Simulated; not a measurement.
# H₂ on a two-dimensional sheet of SiGe of the honeycomb type: a line through an energy map, part 2 of 2

How does the energy of H₂ on a two-dimensional sheet of SiGe of the honeycomb type (8 atoms of substrate and one adsorbate in a 2 × 2 cell) vary with distance H9-H10, at height of the H2 axis above the plane of Si1 = 1.09 Å?

DFT PBE+D3(BJ), scalar-relativistic, plane waves, PAW. The steps go on from the part before.

### Step 6. The run at (1.849 Å, 1.09 Å)

File input.yaml:

```yaml
crystal:
  lattice:
    - [7.8413017966, -1.0e-10, 0.0]
    - [-3.9206508982, 6.7907665546, 0.0]
    - [0.0, 0.0, 18.5880098198]
  atoms:
    - { symbol: Si, position: [0.1666666667, 0.3333333333, 0.2468263071] }
    - { symbol: Si, position: [0.1666666667, 0.8333333333, 0.2468263071] }
    - { symbol: Si, position: [0.6666666667, 0.3333333333, 0.2468263071] }
    - { symbol: Si, position: [0.6666666667, 0.8333333333, 0.2468263071] }
    - { symbol: Ge, position: [0.3333333333, 0.1666666667, 0.2151924837] }
    - { symbol: Ge, position: [0.3333333333, 0.6666666667, 0.2151924837] }
    - { symbol: Ge, position: [0.8333333333, 0.1666666667, 0.2151924837] }
    - { symbol: Ge, position: [0.8333333333, 0.6666666667, 0.2151924837] }
    - { symbol: H, position: [0.6819296288, 0.8180703712, 0.3054662589] }
    - { symbol: H, position: [0.8180703712, 0.6819296288, 0.3054662589] }
basis:
  ecutwfc: 420
kpoints:
  mp_grid: { grid: [6, 6, 1] }
hamiltonian:
  xc: pbe
  pseudopotentials: { kind: paw, paw: { folder: soft_1 } }
  dispersion: d3bj
scf:
  occupations: { method: gaussian, width: 0.1 }
output:
  forces: true
  eigenvalues: true
efield:
  axis: 3
  dipole_correction: true
  ramp_width: 0.04
```

The run is started by

```console
> dft run input.yaml --threads 1 --pin off --max-ram 3072MiB --backend cpu --events-out ev --progress --plain --runs-dir out
```

Standard output, shortened:

```text
[...]
SCF converged after 11 iterations
Free energy (F): -19748.257810 eV
[...]
E sigma→0 (E₀):  -19748.256909 eV
Entropy (-TS):   -0.001801 eV (-0.180 meV/atom)
Fermi energy:    -2.354868 eV
Dipole field:    D = -0.003316 V/Å  (p = -0.018138 e·Å, saw-weighted, corrected)
Work function:   Φ+ = 4.4616 eV   Φ− = 4.4000 eV
Levels:          The Fermi level and band energies are counted from a zero that moves with the ramp; work functions are not
[...]
--- Forces (eV/Å), atoms counted from 1 ---
  atom   1  Si    -0.02672850     0.01543171    -0.03708986
  atom   2  Si     0.79228865     0.08417410    -0.15799892
  atom   3  Si     0.32324741    -0.72822914    -0.15799892
  atom   4  Si    -2.80845855     1.62146430   -14.97924093
  atom   5  Ge    -0.06438685     0.03717377    -0.10642130
  atom   6  Ge    -0.70287676    -0.13954431    -0.24428453
  atom   7  Ge    -0.23058946     0.67848129    -0.24428453
  atom   8  Ge     0.29564379    -0.17069002     0.46659142
[...]
--- Band table (eV; the first three rows and the last of 13) ---
[...]
```

Run time: 29 s. Hardware: 1 thread of Intel Xeon 6975P-C (Granite Rapids), shared host; peak memory 1 GiB.

This gives work function 4.46 eV (top face), 4.40 eV (bottom face); gap on the mesh 0.25 eV, too small against the smearing to count; dipole along +c -0.018 e·Å per cell.

### Step 7. Point (2.235 Å, 1.09 Å)

input.yaml: that of step 6 with these lines changed.

```diff
@@ -14,4 +14,4 @@
     - { symbol: Ge, position: [0.8333333333, 0.6666666667, 0.2151924837] }
-    - { symbol: H, position: [0.6819296288, 0.8180703712, 0.3054662589] }
-    - { symbol: H, position: [0.8180703712, 0.6819296288, 0.3054662589] }
+    - { symbol: H, position: [0.6677191565, 0.8322808435, 0.3054662589] }
+    - { symbol: H, position: [0.8322808435, 0.6677191565, 0.3054662589] }
 basis:
```

The run is started by

```console
> dft run input.yaml --threads 1 --pin off --max-ram 3072MiB --backend cpu --events-out ev --progress --plain --runs-dir out
```

Standard output, shortened:

```text
[...]
SCF converged after 11 iterations
Free energy (F): -19748.079078 eV
[...]
E sigma→0 (E₀):  -19748.078065 eV
Entropy (-TS):   -0.002026 eV (-0.203 meV/atom)
Fermi energy:    -2.283073 eV
Dipole field:    D = -0.004194 V/Å  (p = -0.022943 e·Å, saw-weighted, corrected)
Work function:   Φ+ = 4.3971 eV   Φ− = 4.3192 eV
Levels:          The Fermi level and band energies are counted from a zero that moves with the ramp; work functions are not
[...]
--- Forces (eV/Å), atoms counted from 1 ---
  atom   1  Si    -0.04610099     0.02661642    -0.04592087
  atom   2  Si     0.84589434     0.12093985    -0.15563923
  atom   3  Si     0.31821019    -0.79303591    -0.15563923
  atom   4  Si    -0.59114120     0.34129553   -16.95201515
  atom   5  Ge    -0.08163840     0.04713395    -0.14899989
  atom   6  Ge    -0.74513625    -0.18173282    -0.31235151
  atom   7  Ge    -0.21518288     0.73617333    -0.31235151
  atom   8  Ge     0.21409061    -0.12360527     0.47011864
[...]
--- Band table (eV; the first three rows and the last of 13) ---
[...]
```

It took 35 s on 1 thread of Intel Xeon 6975P-C (Granite Rapids), shared host; peak memory 1 GiB.

From the log: work function 4.40 eV (top face), 4.32 eV (bottom face); gap on the mesh 0.22 eV, too small against the smearing to count; dipole along +c -0.023 e·Å per cell.

### Step 8. Changing settings: eigensolver.kind davidson, ecutwfc left out

input.yaml: that of step 7 with these lines changed.

```diff
@@ -16,4 +16,2 @@
     - { symbol: H, position: [0.8322808435, 0.6677191565, 0.3054662589] }
-basis:
-  ecutwfc: 420
 kpoints:
@@ -26,2 +24,3 @@
   occupations: { method: gaussian, width: 0.1 }
+  eigensolver: { kind: davidson }
 output:
```

The run is started by

```console
> dft run input.yaml --threads 1 --pin off --max-ram 3072MiB --backend cpu --events-out ev --progress --plain --runs-dir out
```

Standard output:

```text
Warning: RAYON_NUM_THREADS=1 ignored (pool sized by the plan → 1); use --threads N
Engine: dft, x86_64-unknown-linux-gnu
Pseudopotentials: kind: paw
Pseudopotential: Si, paw, valence charge 4, recommended cutoff 420 eV (normal), <dir>
Pseudopotential: Ge, paw, valence charge 14, recommended cutoff 420 eV (normal), <dir>
Pseudopotential: H, paw, valence charge 1, recommended cutoff 420 eV (normal), <dir>
Functional definition: PBE
  parameter kappa = 0.804
  parameter beta = 0.06672455060314922
  exchange = pbe_x(kappa = kappa, mu = beta*pi^2/3)
  correlation = pbe_c(beta = beta)
Crystal: 10 atoms, lattice volume = 989.783 Å³
Basis set: ecut = 420 eV, 19293 PW (Γ), exchange–correlation on 108×108×250 points (8 copies of the dense FFT grid, shifted against one another)
Bands: 47, of which v1, the nominal top of the filled ones, is band 37 counted from 1 (36 counted from 0)
Symmetry: 2 space group operations
Space group: Cm (ITA 8), of the structure as read, at distance tolerance 1.0e-4 Å
k-points: 13 of 36 (time reversal used)
Non-local potential: Si, projectors of the file, l = 0: 2, l = 1: 2, l = 2: 1
Non-local potential: Ge, projectors of the file, l = 0: 2, l = 1: 2, l = 2: 3, l = 3: 1
Non-local potential: H, projectors of the file, l = 0: 2, l = 1: 1
PAW form: soft (Blöchl's): semilocal exchange-correlation on the pseudo side does not see the compensation charge
PAW one-centre angular grid: Si, 110 points (default); XC on 64 Gauss nodes
PAW one-centre angular grid: Ge, 590 points (default); XC on 64 Gauss nodes
PAW one-centre angular grid: H, 110 points (default); XC on 64 Gauss nodes
Initial density: superposition of atomic densities (neutral atoms: chi_scale 0, normalization atom)
Initial wavefunctions: pseudopotential atomic-orbital guess
Functional: x = pbe(κ = 0.804, μ = 0.2195149727645171), c = pbe(β = 0.06672455060314922)
iter 1 solved again at ethr=8.75e-3 eV; its pass at ethr=1.00e-1 eV (dr2=6.48e0 eV) is discarded
SCF iter   1: F=—  HF=-19750.201917 eV  |F-HF|=—  |Δ(HF+E_count)|=         —  Δρ=2.64e-2  dr2=6.60e0  ethr=8.75e-3  p=-0.000 e·Å  D=-1.44e-7 V/Å  ΔV_dip=0.00 eV  dr2_dipole=2.46e-2  V_vac-E_F(+/−)=5.76/5.76 eV  ⟨swp⟩=5.7  Hψ=3186  notcnv=0
efield: sawtooth ramp at fractional position 0.7403 (placed from the atoms, in the widest stretch of the axis that holds none; the zero of the levels goes with the place), width 0.0400; the density the first Hamiltonian is built on has a dipole p = -0.000 e·Å; the dipole correction subtracts the counter field D = -1.44e-7 V/Å, which shifts the + side's vacuum level by +0.00 eV against the − side's; the planar-averaged density in the ramp window peaks in size at 6.7e-7 e/Å³
preconditioner: auto → Resta (q_TF=auto, 1.771 Å⁻¹)  ε∞=1.8  [insulator: Δε(μ)=0.227 eV  Ē_g=7.667 eV  σ=0.100 eV  W_gap=0.89  n_scr=94 (ndim 8)  ℏωp=6.7 eV  f_vac=0.706  D(μ)=0.41/eV (n_scr^D=0)  ε∞_Penn≈1.8  vacuum switching on, ρ_ref=4.3e-3 e/Å³]
SCF iter   2: F=—  HF=-19748.382452 eV  |F-HF|=—  |Δ(HF+E_count)|=    1.82e0  Δρ=1.11e-2  dr2=1.23e0  ethr=8.75e-3  p=-0.149 e·Å  D=-2.73e-2 V/Å  ΔV_dip=0.51 eV  dr2_dipole=2.00e-2  V_vac-E_F(+/−)=5.37/4.86 eV  ⟨swp⟩=4.3  Hψ=1444  notcnv=0  defer=10
SCF iter   3: F=—  HF=-19748.172186 eV  |F-HF|=—  |Δ(HF+E_count)|=   2.10e-1  Δρ=3.92e-3  dr2=5.49e-1  ethr=1.66e-3  p=0.116 e·Å  D=2.13e-2 V/Å  ΔV_dip=-0.40 eV  dr2_dipole=7.86e-2  V_vac-E_F(+/−)=4.30/4.69 eV  ⟨swp⟩=6.5  Hψ=1811  notcnv=0  defer=20
SCF iter   4: F=—  HF=-19748.093113 eV  |F-HF|=—  |Δ(HF+E_count)|=   7.91e-2  Δρ=1.78e-3  dr2=1.14e-1  ethr=7.42e-4  p=-0.080 e·Å  D=-1.47e-2 V/Å  ΔV_dip=0.27 eV  dr2_dipole=1.29e-2  V_vac-E_F(+/−)=4.58/4.31 eV  ⟨swp⟩=5.8  Hψ=1609  notcnv=0  defer=15
iter 5 solved again at ethr=7.15e-6 eV; its pass at ethr=1.54e-4 eV (dr2=5.29e-3 eV) is discarded
SCF iter   5: F=—  HF=-19748.078108 eV  |F-HF|=—  |Δ(HF+E_count)|=   1.50e-2  Δρ=7.06e-4  dr2=5.28e-3  ethr=7.15e-6  p=-0.030 e·Å  D=-5.55e-3 V/Å  ΔV_dip=0.10 eV  dr2_dipole=1.33e-4  V_vac-E_F(+/−)=4.46/4.35 eV  ⟨swp⟩=4.0  Hψ=2536  notcnv=0  defer=6
SCF iter   6: F=—  HF=-19748.078882 eV  |F-HF|=—  |Δ(HF+E_count)|=   7.74e-4  Δρ=2.04e-4  dr2=7.13e-4  ethr=7.13e-6  p=-0.021 e·Å  D=-3.81e-3 V/Å  ΔV_dip=0.07 eV  dr2_dipole=1.01e-5  V_vac-E_F(+/−)=4.41/4.34 eV  ⟨swp⟩=3.5  Hψ=1297  notcnv=0  defer=5
SCF iter   7: F=—  HF=-19748.079006 eV  |F-HF|=—  |Δ(HF+E_count)|=   1.24e-4  Δρ=7.25e-5  dr2=1.02e-4  ethr=9.64e-7  p=-0.022 e·Å  D=-3.99e-3 V/Å  ΔV_dip=0.07 eV  dr2_dipole=4.45e-6  V_vac-E_F(+/−)=4.40/4.33 eV  ⟨swp⟩=3.8  Hψ=1341  notcnv=0  defer=4
SCF iter   8: F=—  HF=-19748.079035 eV  |F-HF|=—  |Δ(HF+E_count)|=   2.84e-5  Δρ=3.06e-5  dr2=8.84e-6  ethr=1.37e-7  p=-0.023 e·Å  D=-4.25e-3 V/Å  ΔV_dip=0.08 eV  dr2_dipole=1.39e-7  V_vac-E_F(+/−)=4.40/4.32 eV  ⟨swp⟩=3.8  Hψ=1353  notcnv=0  defer=4
SCF iter   9: F=—  HF=-19748.079078 eV  |F-HF|=—  |Δ(HF+E_count)|=   4.30e-5  Δρ=1.02e-5  dr2=1.74e-6  ethr=1.19e-8  p=-0.023 e·Å  D=-4.24e-3 V/Å  ΔV_dip=0.08 eV  dr2_dipole=1.51e-7  V_vac-E_F(+/−)=4.40/4.32 eV  ⟨swp⟩=3.8  Hψ=1428  notcnv=0  defer=4
SCF iter  10: F=—  HF=-19748.079078 eV  |F-HF|=—  |Δ(HF+E_count)|=   4.73e-7  Δρ=3.13e-6  dr2=2.50e-7  ethr=2.35e-9  p=-0.023 e·Å  D=-4.20e-3 V/Å  ΔV_dip=0.08 eV  dr2_dipole=2.41e-9  V_vac-E_F(+/−)=4.40/4.32 eV  ⟨swp⟩=3.4  Hψ=1358  notcnv=0  defer=2
SCF iter  11: F=-19748.079078 eV  HF=-19748.079078 eV  |F-HF|=8.88e-9  |Δ(HF+E_count)|=  6.11e-10  Δρ=1.18e-6  dr2=1.68e-8  ethr=3.38e-10  p=-0.023 e·Å  D=-4.20e-3 V/Å  ΔV_dip=0.08 eV  dr2_dipole=5.81e-11  V_vac-E_F(+/−)=4.40/4.32 eV  ⟨swp⟩=3.7  Hψ=1300  notcnv=0  defer=1
SCF 1 converged in 11 iterations: F = -19748.079078 eV  dr2 = 1.68e-8
  Residual-converged pass: ⟨swp⟩=4.0  Hψ=1695  notcnv=0  max |occ|·‖R‖ = 5.9e-6 eV (tolerance 6.7e-6 eV)  dr2=1.88e-8  dr2_onsite=1.15e-9  max |Δocc| = 1.3e-9
SCF converged after 11 iterations
Free energy (F): -19748.079078 eV
Harris-Foulkes:  -19748.079078 eV  (|F-HF|=8.88e-9)
Internal energy: -19748.077052 eV  (E = F + TS)
E sigma→0 (E₀):  -19748.078065 eV
Entropy (-TS):   -0.002026 eV (-0.203 meV/atom)
Fermi energy:    -2.283059 eV
Dipole field:    D = -0.004205 V/Å  (p = -0.023000 e·Å, saw-weighted, corrected)
Work function:   Φ+ = 4.3972 eV   Φ− = 4.3190 eV
Levels:          The Fermi level and band energies are counted from a zero that moves with the ramp; work functions are not
--- Per-component energies (eV) ---
  E_band       = -1321.621651
  E_kinetic    = 560.306312
  E_local      = -32218.970317  (includes V_loc(G=0)·N_el)
  E_nonlocal   = 964.090333
  E_hartree    = 15505.300156
  E_xc         = -527.717704
  E_vxc        = -470.067929  (∫ρ·V_xc dr)
  E_paw        = -10097.044492  (= ΣΔE_a)
  E_vpaw       = -1167.374056  (= ΣTr[D̂ρ^β])
  E_aug_tail   = -0.002137  (compensation charges beyond the density's cutoff)
  E_efield     = 0.000048  (sawtooth field / dipole correction)
  E_vefield    = -0.207197  (∫n·V_field dr)
  E_ewald      = 6067.369376
  E_disp       = -1.408628  (pairwise vdW)
  E_smearing   = -0.002026  (= −TS)
  E_closure    = -0.000000  (closes the sum)
  Σ components = -19748.079078   (vs F -19748.079078, Δ=0.00e0)
--- Forces (eV/Å), atoms counted from 1 ---
  atom   1  Si    -0.04609509     0.02661301    -0.04591218
  atom   2  Si     0.84589365     0.12094664    -0.15563770
  atom   3  Si     0.31820396    -0.79303871    -0.15563770
  atom   4  Si    -0.59114230     0.34129617   -16.95199447
  atom   5  Ge    -0.08162387     0.04712556    -0.14898631
  atom   6  Ge    -0.74514032    -0.18171758    -0.31232665
  atom   7  Ge    -0.21519812     0.73616923    -0.31232665
  atom   8  Ge     0.21409394    -0.12360719     0.47009292
  atom   9  H      0.16498746    -0.09525555    17.95036066
  atom  10  H      0.13600249    -0.07852107    -0.33761070
  max |Σ_I F_I| component: 2.12e-5 eV/Å
--- Band table (eV; the first three rows and the last of 13) ---
  k-point 0: bands = ["-26.8530", "-26.8236", "-26.8063", "-26.7871", "-26.7751", "-26.6487", "-26.6417", "-26.6394", "-26.6353", "-26.6291", "-26.6274", "-26.6225", "-26.6064", "-26.6045", "-26.6039", "-26.5973", "-26.5774", "-26.5729", "-26.5595", "-26.5537", "-14.0708", "-12.1549", "-12.0098", "-11.5217", "-10.4301", "-9.6974", "-9.6757", "-7.5904", "-5.7753", "-4.7794", "-4.7675", "-4.7031", "-4.6721", "-3.4837", "-3.2321", "-3.2089", "-2.8636", "-2.1784", "-1.8126", "-1.4764", "-1.0431", "-0.9939", "-0.9521", "-0.3404", "1.0726", "1.0936", "1.4900"]
  k-point 1: bands = ["-26.8530", "-26.8236", "-26.8063", "-26.7870", "-26.7751", "-26.6487", "-26.6417", "-26.6391", "-26.6355", "-26.6290", "-26.6275", "-26.6225", "-26.6063", "-26.6045", "-26.6041", "-26.5973", "-26.5772", "-26.5732", "-26.5592", "-26.5541", "-14.0058", "-12.3539", "-12.0091", "-11.6757", "-10.2931", "-9.5932", "-9.3064", "-7.5390", "-5.8138", "-5.1689", "-5.0931", "-4.7641", "-4.6734", "-3.8862", "-3.5858", "-3.3722", "-2.6595", "-2.1172", "-1.5954", "-1.1576", "-0.7171", "-0.5369", "-0.4091", "-0.2101", "1.0135", "1.3818", "1.4278"]
  k-point 2: bands = ["-26.8529", "-26.8236", "-26.8062", "-26.7870", "-26.7751", "-26.6486", "-26.6416", "-26.6384", "-26.6363", "-26.6287", "-26.6278", "-26.6226", "-26.6058", "-26.6046", "-26.6043", "-26.5972", "-26.5768", "-26.5740", "-26.5581", "-26.5552", "-13.8316", "-12.7540", "-12.0438", "-11.8395", "-10.0902", "-9.3488", "-8.5241", "-7.3669", "-6.0609", "-5.7789", "-5.7044", "-5.2454", "-4.4743", "-4.4299", "-3.7716", "-3.7288", "-2.5102", "-1.9513", "-1.1956", "-0.7609", "-0.2922", "-0.1738", "0.3826", "0.8200", "1.1781", "1.7553", "2.1555"]
  k-point 12: bands = ["-26.8529", "-26.8236", "-26.8062", "-26.7870", "-26.7750", "-26.6482", "-26.6413", "-26.6396", "-26.6353", "-26.6288", "-26.6276", "-26.6229", "-26.6065", "-26.6042", "-26.6039", "-26.5969", "-26.5780", "-26.5736", "-26.5596", "-26.5538", "-13.6317", "-13.1437", "-12.0819", "-11.6713", "-10.2072", "-9.1538", "-7.9817", "-7.0979", "-6.5906", "-6.0240", "-6.0195", "-5.5982", "-4.2228", "-4.1068", "-4.0755", "-3.4918", "-3.4914", "-1.3555", "-1.0611", "-0.6472", "-0.3003", "0.0237", "0.3756", "1.8699", "2.1182", "2.1219", "2.2931"]
```

It took 49 s on 1 thread of Intel Xeon 6975P-C (Granite Rapids), shared host; peak memory 1 GiB.

| run | ending | energy change | gap (eV) | force (eV/Å) | cycles | time |
| --- | --- | --- | --- | --- | --- | --- |
| step 7 | converged | 0 | 0.22 | 17.95 | 11 | 35 s |
| variant | converged | 0.0 meV/atom | 0.22 | 17.95 | 11 | 49 s |

Energy and cycle count are those of the reference, so the change (solver) left the result and the number of cycles as they were.

### Step 9. Point (2.650 Å, 1.09 Å)

input.yaml: that of step 7 with these lines changed.

```diff
@@ -14,4 +14,4 @@
     - { symbol: Ge, position: [0.8333333333, 0.6666666667, 0.2151924837] }
-    - { symbol: H, position: [0.6677191565, 0.8322808435, 0.3054662589] }
-    - { symbol: H, position: [0.8322808435, 0.6677191565, 0.3054662589] }
+    - { symbol: H, position: [0.6524410581, 0.8475589419, 0.3054662589] }
+    - { symbol: H, position: [0.8475589419, 0.6524410581, 0.3054662589] }
 basis:
```

The run is started by

```console
> dft run input.yaml --threads 1 --pin off --max-ram 3072MiB --backend cpu --events-out ev --progress --plain --runs-dir out
```

Standard output, shortened:

```text
[...]
SCF converged after 11 iterations
Free energy (F): -19748.318019 eV
[...]
E sigma→0 (E₀):  -19748.316658 eV
Entropy (-TS):   -0.002723 eV (-0.272 meV/atom)
Fermi energy:    -2.184518 eV
Dipole field:    D = -0.004383 V/Å  (p = -0.023972 e·Å, saw-weighted, corrected)
Work function:   Φ+ = 4.3021 eV   Φ− = 4.2206 eV
Levels:          The Fermi level and band energies are counted from a zero that moves with the ramp; work functions are not
[...]
--- Forces (eV/Å), atoms counted from 1 ---
  atom   1  Si    -0.06842247     0.03950373    -0.04153355
  atom   2  Si     0.87206784     0.16992419    -0.10840309
  atom   3  Si     0.28887526    -0.84019500    -0.10840309
  atom   4  Si     1.80389807    -1.04148104   -15.31211767
  atom   5  Ge    -0.10536734     0.06083386    -0.21360123
  atom   6  Ge    -0.78423265    -0.26959773    -0.41131948
  atom   7  Ge    -0.15863784     0.81396426    -0.41131948
  atom   8  Ge     0.21999888    -0.12701641     0.52803137
[...]
--- Band table (eV; the first three rows and the last of 13) ---
[...]
```

Run time: 31 s. Hardware: 1 thread of Intel Xeon 6975P-C (Granite Rapids), shared host; peak memory 1 GiB.

Read from this run: work function 4.30 eV (top face), 4.22 eV (bottom face); gap on the mesh 0.19 eV, too small against the smearing to count; dipole along +c -0.024 e·Å per cell.

### Step 10. Results

This closing draws on all 2 parts.

```
distance H9-H10 (Å)  step  energy (eV)  slope (eV per Å)
              0.650     3         0.80              −6.7
              0.750     –         0.35              −2.9
              0.919     4         0.08              −0.7
              1.181     –         0.00               0.0
              1.495     5         0.09               0.6
              1.849     6         0.35               0.8
              2.235     7         0.53               0.0
              2.650     9         0.29              −1.1
```

Energies count from the lowest point of the line. Rows without a step come from runs not printed here or follow by symmetry. Slopes come from the forces (and the stress, where the cell changes), not from differences of energies.

| run | outcome |
| --- | --- |
| step 8, run with eigensolver.kind davidson, ecutwfc left out (against step 7) | 0.0 meV/atom |

The lowest point computed on the line is at 1.181 Å. The highest point computed, at 0.650 Å, lies 0.80 eV above the lowest. This is one cut through a surface in two coordinates; the map's lowest point lies off it. The gap on the mesh closes on part of the grid. The runs have no spin polarisation; an open-shell atom or a torn bond's fragment regains its moment more than about 2.3 Å from its partners, so points where that holds lie too high, by up to some tenths of an eV; an intact closed-shell molecule is not affected. Where forces pass 15 eV/Å atoms stand far too close, the PAW spheres overlap strongly and those numbers are rough.

Counted by bands, a gap of 0.03 eV stays open on the mesh in one run that reads as metallic: the smearing reaches across it.
